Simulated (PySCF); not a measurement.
# RuH4O4+: ligand-field states

Aim: compute the ligand-field states of RuH4O4+.

Programs: PySCF 2.14.0, with routines of our own; each step states its level. All values are computed. Atoms count from 0.

## (1) The system as given

9 atoms, charge 1, states of the metal's open shell are computed; geometry from: model geometry, bond lengths from ionic radii.

## (2) Ligand-field states: state-averaged CASSCF

Job settings and geometry (Å):

```
{"job": {"kind": "lf", "basis": {"metal": "x2c-TZVPall", "ligand": "x2c-SVPall"}, "nevpt": true}, "charge": 1, "metal": "Ru", "open_shell": "d3"}
Ru     0.000000     0.000000     0.000000
O      1.024797     1.024797     1.024797
H      0.770880     1.902251     1.336566
O     -1.024797    -1.024797     1.024797
H     -0.770880    -1.902251     1.336566
O     -1.024797     1.024797    -1.024797
H     -1.902251     0.770880    -1.336566
O      1.024797    -1.024797    -1.024797
H      1.902251    -0.770880    -1.336566
```

With the program's defaults for keys left out, this is: state-averaged CASSCF of the metal d shell, SC-NEVPT2 on the averaged canonical orbitals, state-interaction spin-orbit coupling.

On the command line:

```sh
OMP_NUM_THREADS=1 python lf_run.py task.json out
```

One launch serves the whole session: the jobs run in the order shown.

Log:

```text
basis functions 139, electrons 79, active (3e, 5o)
stage 1: DIIS on the effective Fock matrix, level shift 0.30
cycle   1  E = -4828.7557376616  dE = -4.829e+03  max|g| = 5.867e-01
cycle   2  E = -4825.9769521427  dE =  2.779e+00  max|g| = 1.098e+00
cycle   3  E = -4827.3627505384  dE = -1.386e+00  max|g| = 8.703e-01
cycle   4  E = -4829.1074221978  dE = -1.745e+00  max|g| = 2.998e-01
cycle   5  E = -4829.2082285336  dE = -1.008e-01  max|g| = 8.122e-02
cycle   6  E = -4829.2127656799  dE = -4.537e-03  max|g| = 5.505e-02
cycle   7  E = -4829.2145915535  dE = -1.826e-03  max|g| = 4.926e-02
cycle   8  E = -4829.2161850060  dE = -1.593e-03  max|g| = 1.514e-02
cycle   9  E = -4829.2163564378  dE = -1.714e-04  max|g| = 1.465e-02
cycle  10  E = -4829.2165305881  dE = -1.742e-04  max|g| = 6.459e-03
[... 7 cycles left out ...]
cycle  18  E = -4829.2165697498  dE = -7.351e-09  max|g| = 6.394e-05
cycle  19  E = -4829.2165697526  dE = -2.839e-09  max|g| = 4.984e-05
cycle  20  E = -4829.2165697541  dE = -1.517e-09  max|g| = 3.837e-05
cycle  21  E = -4829.2165697549  dE = -7.331e-10  max|g| = 3.164e-05
cycle  22  E = -4829.2165697553  dE = -4.638e-10  max|g| = 2.556e-05
cycle  23  E = -4829.2165697556  dE = -3.001e-10  max|g| = 1.997e-05
cycle  24  E = -4829.2165697558  dE = -1.801e-10  max|g| = 1.579e-05
cycle  25  E = -4829.2165697559  dE = -1.137e-10  max|g| = 1.225e-05
cycle  26  E = -4829.2165697560  dE = -5.275e-11  max|g| = 1.001e-05
cycle  27  E = -4829.2165697560  dE = -3.365e-11  max|g| = 8.339e-06
converged average energy = -4829.2165697560

 mult deg   label        CASSCF/cm-1   NEVPT2/cm-1
   2   1   2A                  0.0           0.0
   2   1   2B               6945.3       11646.9
   2   2   2E              16548.8       14072.7
   4   2   4E              10729.4       14515.1
   4   1   4A              12979.2       17928.0
   2   2   2E              21570.7       22220.8
   2   1   2B              24273.4       22411.5
   2   2   2E              24832.4       24915.0
   2   1   2A              23021.3       25324.9
   4   1   4B              25000.8       25968.5
   2   1   2A              27533.4       28128.0
   4   2   4E              31569.6       32480.4
   2   1   2A              34031.1       32860.7
   2   1   2A              40255.0       35434.6
   2   1   2B              39308.5       35549.2
   2   1   2B              40042.2       37511.8
   2   2   2E              42335.9       39550.2
   2   1   2B              36052.6       39983.3
   2   2   2E              45376.6       40926.7
   2   2   2E              38536.2       41097.9
   4   2   4E              39824.4       42966.9
   4   1   4A              41361.5       43096.6
   2   1   2B              49690.0       48613.7
   2   1   2B              55078.3       49185.6
   2   1   2A              50385.1       49447.7
   2   1   2A              47721.4       50646.9
   2   2   2E              50900.5       50669.6
   2   1   2B              52991.6       51214.8
   2   2   2E              53198.1       52707.7
   4   1   4B              52134.8       54796.3
   2   1   2A              59795.6       58119.4
   2   2   2E              63339.1       60278.9
   2   1   2A              63279.0       60715.3
   2   1   2B              69909.6       61798.2
   2   1   2A              73867.5       63415.2
   2   1   2B              77490.8       66979.3
   2   2   2E              77086.4       67389.2

spin-orbit levels / cm-1
      0.00  x2  2A 0.99
  11290.47  x2  2B 0.86 4E 0.13
  13970.84  x2  2E 0.92 4E 0.06
  14289.34  x2  2E 0.70 4E 0.29
  14601.19  x2  4E 0.72 2E 0.25
  14740.38  x2  4E 0.92 2E 0.06
  14817.85  x2  4E 0.84 2B 0.11 2E 0.04
  14875.38  x2  4E 0.99
  18065.49  x2  4A 0.99
  18113.17  x2  4A 0.97
  22213.62  x2  2E 0.85 2B 0.12
  22232.24  x2  2E 0.94 4B 0.05
  22566.33  x2  2B 0.86 2E 0.12
  24864.79  x2  2E 0.82 2A 0.15
  24993.25  x2  2E 0.97
  25540.97  x2  2A 0.83 2E 0.13
  26312.54  x2  4B 0.96
  26445.40  x2  4B 0.90 2E 0.05 2E 0.03
  28110.57  x2  2A 0.95 4E 0.04
  32701.59  x2  4E 0.99
  32739.55  x2  4E 0.99
  32739.79  x2  4E 0.99
  32836.83  x2  4E 0.94 2A 0.04
  33140.69  x2  2A 0.97
  35671.89  x2  2A 0.99
  35772.08  x2  2B 0.99
  37720.53  x2  2B 0.98
  39675.04  x2  2E 0.98
  39735.16  x2  2E 0.56 2B 0.36
  39916.18  x2  2B 0.50 2E 0.42 4E 0.05
```

Run time: 11 s. Hardware: 1 thread of Arm Neoverse V2, shared host; peak memory 0.33 GiB.

Warnings kept with the result: strongly covalent, metal-shell active space is small for this complex.

In short:

```tsv
quantity	value
spin-orbit constant ζ	800 cm⁻¹
```

Powder susceptibility:

```tsv
T (K)	χT (cm³ K/mol)	μ(eff)
2	0.325	1.61
5	0.325	1.61
10	0.325	1.61
20	0.326	1.61
30	0.326	1.61
50	0.327	1.62
75	0.329	1.62
100	0.330	1.62
150	0.333	1.63
200	0.335	1.64
250	0.338	1.64
300	0.340	1.65
```

## (3) Ligand-field states: state-averaged CASSCF (bond length × 0.92)

Job settings and geometry (Å):

```
{"job": {"kind": "lf", "basis": {"metal": "x2c-TZVPall", "ligand": "x2c-SVPall"}, "nevpt": true, "reuse": true}, "charge": 1, "metal": "Ru", "open_shell": "d3"}
Ru     0.000000     0.000000     0.000000
O      0.942813     0.942813     0.942813
H      0.688897     1.820267     1.254582
O     -0.942813    -0.942813     0.942813
H     -0.688897    -1.820267     1.254582
O     -0.942813     0.942813    -0.942813
H     -1.820267     0.688897    -1.254582
O      0.942813    -0.942813    -0.942813
H      1.820267    -0.688897    -1.254582
```

Method: state-averaged CASSCF of the metal d shell, SC-NEVPT2 on the averaged canonical orbitals, state-interaction spin-orbit coupling.

Log:

```text
basis functions 139, electrons 79, active (3e, 5o)
start from the orbitals of the previous structure
stage 1: DIIS on the effective Fock matrix, level shift 0.30
cycle   1  E = -4824.2465686150  dE = -4.824e+03  max|g| = 7.237e+00
cycle   2  E = -4827.9446139198  dE = -3.698e+00  max|g| = 8.019e-01
cycle   3  E = -4828.5992920361  dE = -6.547e-01  max|g| = 5.619e-01
cycle   4  E = -4829.0390555705  dE = -4.398e-01  max|g| = 1.637e-01
cycle   5  E = -4829.0671397356  dE = -2.808e-02  max|g| = 4.608e-02
cycle   6  E = -4829.0691687235  dE = -2.029e-03  max|g| = 1.177e-02
cycle   7  E = -4829.0693954292  dE = -2.267e-04  max|g| = 6.562e-03
cycle   8  E = -4829.0694444322  dE = -4.900e-05  max|g| = 4.062e-03
cycle   9  E = -4829.0694560068  dE = -1.157e-05  max|g| = 2.357e-03
cycle  10  E = -4829.0694594185  dE = -3.412e-06  max|g| = 1.303e-03
cycle  11  E = -4829.0694601466  dE = -7.281e-07  max|g| = 7.040e-04
cycle  12  E = -4829.0694603213  dE = -1.748e-07  max|g| = 3.588e-04
cycle  13  E = -4829.0694603639  dE = -4.263e-08  max|g| = 1.785e-04
cycle  14  E = -4829.0694603745  dE = -1.052e-08  max|g| = 8.833e-05
cycle  15  E = -4829.0694603770  dE = -2.510e-09  max|g| = 4.298e-05
cycle  16  E = -4829.0694603776  dE = -6.485e-10  max|g| = 2.064e-05
cycle  17  E = -4829.0694603778  dE = -1.646e-10  max|g| = 9.787e-06
converged average energy = -4829.0694603778

 mult deg   label        CASSCF/cm-1   NEVPT2/cm-1
   2   1   2A                  0.0           0.0
   2   1   2B               9805.7       13040.2
   2   2   2E              21492.8       18271.2
   4   2   4E              18451.8       20343.8
   4   1   4A              21639.3       24538.9
   2   1   2B              30559.5       26789.4
   2   2   2E              28785.8       27901.5
   2   2   2E              32109.2       30377.0
   2   1   2A              31045.5       31838.2
   2   1   2A              36210.2       34736.5
   4   1   4B              37560.3       36336.0
   2   1   2A              45788.5       42490.1
   4   2   4E              44989.8       43257.1
   2   1   2B              51011.8       45365.2
   2   1   2A              52161.2       45701.0
   2   1   2B              51974.8       47314.5
   2   1   2B              46273.9       48375.6
   2   2   2E              48333.0       48482.0
   2   2   2E              54572.8       49717.1
   2   2   2E              58623.1       51906.8
   4   1   4A              55274.5       54059.8
   4   2   4E              54520.2       55236.2
   2   1   2B              62658.5       59240.4
   2   1   2B              68489.8       59993.8
   2   1   2A              64215.8       60293.2
   2   1   2B              67106.2       62258.4
   2   1   2A              62598.3       62427.9
   2   2   2E              65185.2       62806.9
   2   2   2E              68684.7       64965.3
   2   1   2A              75373.2       70180.8
   4   1   4B              72641.6       71259.6
   2   2   2E              82112.7       75837.2
   2   1   2A              82461.0       77078.9
   2   1   2B              88888.2       79222.5
   2   1   2A              91228.8       79563.1
   2   1   2B              95370.2       83120.6
   2   2   2E              95818.8       84639.5

spin-orbit levels / cm-1
      0.00  x2  2A 0.99
  12928.17  x2  2B 0.97
  18325.29  x2  2E 0.99
  18404.62  x2  2E 0.99
  20410.37  x2  4E 1.00
  20462.37  x2  4E 0.99
  20498.05  x2  4E 0.97
  20507.11  x2  4E 1.00
  24629.53  x2  4A 1.00
  24638.07  x2  4A 0.99
  26865.31  x2  2B 0.99
  27957.82  x2  2E 0.99
  27967.38  x2  2E 0.99
  30404.74  x2  2E 0.98
  30472.40  x2  2E 0.99
  31922.95  x2  2A 0.99
  34755.28  x2  2A 0.99
  36552.07  x2  4B 0.99
  36586.20  x2  4B 0.99
  42669.28  x2  2A 0.98
  43351.17  x2  4E 0.99
  43414.59  x2  4E 0.99
  43477.03  x2  4E 0.99
  43550.28  x2  4E 0.98
  45543.59  x2  2B 0.99
  45871.44  x2  2A 0.99
  47466.45  x2  2B 0.97
  48269.11  x2  2B 0.62 2E 0.34
  48536.23  x2  2E 0.62 2B 0.35
  48578.92  x2  2E 0.99
```

Wall time 7.1 s (1 thread of Arm Neoverse V2, shared host); peak memory 0.33 GiB.

Warnings kept with the result: an active orbital is not mainly the metal shell.

An active orbital is only 56 % metal, under the run's own bar for a metal shell, so levels, ζ, ground spin and magnetism of this run may not be those of the metal's shell and are not read here.

## (4) Ligand-field states: state-averaged CASSCF (bond length × 0.96)

Job settings and geometry (Å):

```
{"job": {"kind": "lf", "basis": {"metal": "x2c-TZVPall", "ligand": "x2c-SVPall"}, "nevpt": true, "reuse": true}, "charge": 1, "metal": "Ru", "open_shell": "d3"}
Ru     0.000000     0.000000     0.000000
O      0.983805     0.983805     0.983805
H      0.729888     1.861259     1.295574
O     -0.983805    -0.983805     0.983805
H     -0.729888    -1.861259     1.295574
O     -0.983805     0.983805    -0.983805
H     -1.861259     0.729888    -1.295574
O      0.983805    -0.983805    -0.983805
H      1.861259    -0.729888    -1.295574
```

Level: state-averaged CASSCF of the metal d shell, SC-NEVPT2 on the averaged canonical orbitals, state-interaction spin-orbit coupling.

Log:

```text
basis functions 139, electrons 79, active (3e, 5o)
start from the orbitals of the previous structure
stage 1: DIIS on the effective Fock matrix, level shift 0.30
cycle   1  E = -4827.6457973408  dE = -4.828e+03  max|g| = 6.171e+00
cycle   2  E = -4829.1202836127  dE = -1.474e+00  max|g| = 3.353e-01
cycle   3  E = -4829.1662484177  dE = -4.596e-02  max|g| = 4.266e-02
cycle   4  E = -4829.1697883589  dE = -3.540e-03  max|g| = 2.093e-02
cycle   5  E = -4829.1704886960  dE = -7.003e-04  max|g| = 9.031e-03
cycle   6  E = -4829.1706671954  dE = -1.785e-04  max|g| = 4.982e-03
cycle   7  E = -4829.1707011757  dE = -3.398e-05  max|g| = 3.004e-03
cycle   8  E = -4829.1707080091  dE = -6.833e-06  max|g| = 1.848e-03
cycle   9  E = -4829.1707101034  dE = -2.094e-06  max|g| = 1.030e-03
cycle  10  E = -4829.1707105226  dE = -4.192e-07  max|g| = 5.563e-04
cycle  11  E = -4829.1707106222  dE = -9.963e-08  max|g| = 2.906e-04
cycle  12  E = -4829.1707106463  dE = -2.408e-08  max|g| = 1.513e-04
cycle  13  E = -4829.1707106524  dE = -6.090e-09  max|g| = 7.772e-05
cycle  14  E = -4829.1707106540  dE = -1.620e-09  max|g| = 3.806e-05
cycle  15  E = -4829.1707106544  dE = -3.920e-10  max|g| = 1.864e-05
cycle  16  E = -4829.1707106545  dE = -9.732e-11  max|g| = 9.075e-06
converged average energy = -4829.1707106545

 mult deg   label        CASSCF/cm-1   NEVPT2/cm-1
   2   1   2A                  0.0           0.0
   2   1   2B               8318.6       12167.8
   2   2   2E              18802.8       15953.0
   4   2   4E              14295.0       17059.4
   4   1   4A              16955.1       20782.7
   2   1   2B              27241.1       24331.9
   2   2   2E              24917.5       24756.4
   2   2   2E              28216.6       27329.8
   2   1   2A              26720.5       28213.4
   4   1   4B              30719.8       30588.9
   2   1   2A              31560.4       31027.2
   2   1   2A              39440.7       37205.5
   4   2   4E              37695.0       37238.4
   2   1   2B              44624.2       39876.5
   2   1   2A              45664.1       40074.9
   2   1   2B              45514.1       41950.1
   2   1   2B              40753.6       43698.3
   2   2   2E              47870.2       43929.9
   2   2   2E              43190.0       44504.2
   2   2   2E              51446.3       45855.1
   4   1   4A              47725.1       47902.5
   4   2   4E              46491.9       48345.1
   2   1   2B              55692.8       53377.5
   2   1   2B              61341.5       54094.7
   2   1   2A              56772.7       54255.9
   2   1   2A              54563.2       55900.3
   2   2   2E              57358.3       56041.0
   2   1   2B              59457.9       56139.5
   2   2   2E              60298.6       58137.6
   4   1   4B              61434.9       62081.2
   2   1   2A              67074.1       63627.3
   2   2   2E              71897.0       67320.6
   2   1   2A              71985.1       68093.5
   2   1   2B              78409.7       69669.7
   2   1   2A              81561.0       70516.4
   2   1   2B              85584.0       74271.0
   2   2   2E              85559.6       75177.1

spin-orbit levels / cm-1
      0.00  x2  2A 0.99
  11975.19  x2  2B 0.94 4E 0.05
  15924.53  x2  2E 0.98
  16176.11  x2  2E 0.97
  17093.62  x2  4E 0.98
  17231.04  x2  4E 0.98
  17240.68  x2  4E 0.94 2B 0.05
  17337.78  x2  4E 0.99
  20896.36  x2  4A 0.99
  20922.97  x2  4A 0.98
  24406.77  x2  2B 0.93 2E 0.06
  24812.65  x2  2E 0.97
  24828.33  x2  2E 0.93 2B 0.06
  27354.97  x2  2E 0.94 2A 0.04
  27409.67  x2  2E 0.98
  28352.46  x2  2A 0.95 2E 0.04
  30862.57  x2  4B 0.98
  30920.93  x2  4B 0.93 2A 0.05
  31038.79  x2  2A 0.93 4B 0.04
  37414.57  x2  4E 0.99
  37424.39  x2  2A 0.86 4E 0.13
  37450.31  x2  4E 0.99
  37475.38  x2  4E 0.93 2A 0.06
  37551.08  x2  4E 0.91 2A 0.07
  40079.40  x2  2B 0.99
  40279.37  x2  2A 0.99
  42136.35  x2  2B 0.98
  43594.72  x2  2B 0.88 2E 0.06 4E 0.04
  44078.57  x2  2E 0.99
  44150.33  x2  2E 0.95
```

Run time: 6.9 s. Hardware: 1 thread of Arm Neoverse V2, shared host; peak memory 0.33 GiB.

Warnings kept with the result: an active orbital is not mainly the metal shell.

An active orbital is only 58 % metal, under the run's own bar for a metal shell, so levels, ζ, ground spin and magnetism of this run may not be those of the metal's shell and are not read here.

## (5) Ligand-field states: state-averaged CASSCF (bond length × 1.04)

Job settings and geometry (Å):

```
{"job": {"kind": "lf", "basis": {"metal": "x2c-TZVPall", "ligand": "x2c-SVPall"}, "nevpt": true, "reuse": true}, "charge": 1, "metal": "Ru", "open_shell": "d3"}
Ru     0.000000     0.000000     0.000000
O      1.065788     1.065788     1.065789
H      0.811872     1.943243     1.377558
O     -1.065788    -1.065788     1.065789
H     -0.811872    -1.943243     1.377558
O     -1.065788     1.065788    -1.065789
H     -1.943243     0.811872    -1.377558
O      1.065788    -1.065788    -1.065789
H      1.943243    -0.811872    -1.377558
```

Level: state-averaged CASSCF of the metal d shell, SC-NEVPT2 on the averaged canonical orbitals, state-interaction spin-orbit coupling.

Log:

```text
basis functions 139, electrons 79, active (3e, 5o)
start from the orbitals of the previous structure
stage 1: DIIS on the effective Fock matrix, level shift 0.30
cycle   1  E = -4825.7672119181  dE = -4.826e+03  max|g| = 7.478e+00
cycle   2  E = -4829.0860080360  dE = -3.319e+00  max|g| = 4.020e-01
cycle   3  E = -4829.2029763590  dE = -1.170e-01  max|g| = 9.217e-02
cycle   4  E = -4829.1808825485  dE =  2.209e-02  max|g| = 2.321e-01
cycle   5  E = -4829.2084682325  dE = -2.759e-02  max|g| = 1.423e-01
cycle   6  E = -4829.2220593440  dE = -1.359e-02  max|g| = 3.716e-02
cycle   7  E = -4829.2231548493  dE = -1.096e-03  max|g| = 1.022e-02
cycle   8  E = -4829.2233193909  dE = -1.645e-04  max|g| = 5.314e-03
cycle   9  E = -4829.2233653260  dE = -4.594e-05  max|g| = 3.166e-03
cycle  10  E = -4829.2233773309  dE = -1.200e-05  max|g| = 1.828e-03
...
cycle  34  E = -4829.2233843148  dE =  2.892e-09  max|g| = 5.788e-05
cycle  35  E = -4829.2233843153  dE = -5.311e-10  max|g| = 6.159e-05
cycle  36  E = -4829.2233843140  dE =  1.287e-09  max|g| = 7.136e-05
cycle  37  E = -4829.2233843124  dE =  1.633e-09  max|g| = 8.167e-05
cycle  38  E = -4829.2233843113  dE =  1.133e-09  max|g| = 8.313e-05
cycle  39  E = -4829.2233843100  dE =  1.309e-09  max|g| = 8.879e-05
cycle  40  E = -4829.2233843080  dE =  1.918e-09  max|g| = 9.472e-05
stage 2: quasi-Newton rotations from the point of smallest gradient
cycle  42  E = -4829.2233843229  dE = -3.113e-09  max|g| = 2.912e-05
cycle  43  E = -4829.2233843256  dE = -2.641e-09  max|g| = 1.150e-05
cycle  44  E = -4829.2233843258  dE = -2.256e-10  max|g| = 8.568e-06
converged average energy = -4829.2233843258

 mult deg   label        CASSCF/cm-1   NEVPT2/cm-1
   2   1   2A                  0.0           0.0
   2   1   2B               5566.1       11404.0
   4   2   4E               7605.0       12698.2
   2   2   2E              14681.7       12812.9
   4   1   4A               9514.5       15903.6
   2   2   2E              18621.0       20266.4
   2   1   2B              21604.3       21181.9
   4   1   4B              20232.1       22570.1
   2   1   2A              19774.2       23069.2
   2   2   2E              21845.2       23126.9
   2   1   2A              23965.0       26033.8
   4   2   4E              26414.6       29023.6
   2   1   2A              29389.9       29537.6
   2   1   2A              35804.6       31874.3
   2   1   2B              34772.5       32660.5
   2   1   2B              35521.2       33896.5
   2   2   2E              37737.0       36564.9
   2   1   2B              31893.9       37048.2
   2   2   2E              40266.8       37129.2
   2   2   2E              34252.3       38267.9
   4   2   4E              34216.0       38992.4
   4   1   4A              35926.3       39607.8
   2   1   2B              44416.1       44921.4
   2   1   2B              49633.5       45228.5
   2   1   2A              44823.8       45840.4
   2   1   2A              41803.8       46602.0
   2   2   2E              45529.7       46618.5
   2   1   2B              47537.6       47467.3
   2   2   2E              47140.3       48574.0
   4   1   4B              44436.8       49387.2
   2   1   2A              53492.2       53668.9
   2   2   2E              56189.2       54743.3
   2   1   2A              56065.4       54908.7
   2   1   2B              63079.3       55588.1
   2   1   2A              67714.7       58113.9
   2   2   2E              70098.6       61173.9
   2   1   2B              70824.8       61198.1

spin-orbit levels / cm-1
      0.00  x2  2A 0.98
  10728.20  x2  2B 0.68 4E 0.30
  12580.62  x2  2E 0.66 4E 0.32
  12633.33  x2  4E 0.90 2E 0.09
  13023.76  x2  4E 0.72 2E 0.26
  13121.06  x2  4E 0.92 2E 0.07
  13214.70  x2  2E 0.71 4E 0.18 2B 0.10
  13273.24  x2  4E 0.60 2B 0.21 2E 0.18
  16061.60  x2  4A 0.98
  16127.62  x2  4A 0.96
  20185.45  x2  2E 0.88 4B 0.10
  20255.71  x2  2E 0.93 4B 0.04
  21307.70  x2  2B 0.96
  22849.93  x2  2E 0.52 4B 0.22 2A 0.21
  22927.51  x2  4B 0.82 2E 0.12 2E 0.04
  23093.36  x2  4B 0.50 2A 0.45 2E 0.04
  23280.29  x2  2E 0.85 4B 0.13
  23609.09  x2  2E 0.45 2A 0.32 4B 0.17
  25976.78  x2  2A 0.92 4E 0.06
  29262.38  x2  4E 0.99
  29311.11  x2  4E 0.98
  29318.41  x2  4E 0.98
  29458.63  x2  4E 0.91 2A 0.06
  29856.50  x2  2A 0.96
  32139.06  x2  2A 0.98
  32906.43  x2  2B 0.98
  34102.06  x2  2B 0.97
  36671.52  x2  2E 0.97
  36726.85  x2  2E 0.56 2B 0.34 4E 0.04
  36954.68  x2  2B 0.48 2E 0.40 4E 0.09
```

It took 11 s on 1 thread of Arm Neoverse V2, shared host; peak memory 0.33 GiB.

Warnings kept with the result: strongly covalent, metal-shell active space is small for this complex.

In short:

```tsv
quantity	value
spin-orbit constant ζ	817 cm⁻¹
```

Powder susceptibility:

```tsv
T (K)	χT (cm³ K/mol)	μ(eff)
2	0.319	1.60
20	0.320	1.60
100	0.325	1.61
300	0.337	1.64
```

[end of part 1 of 2]
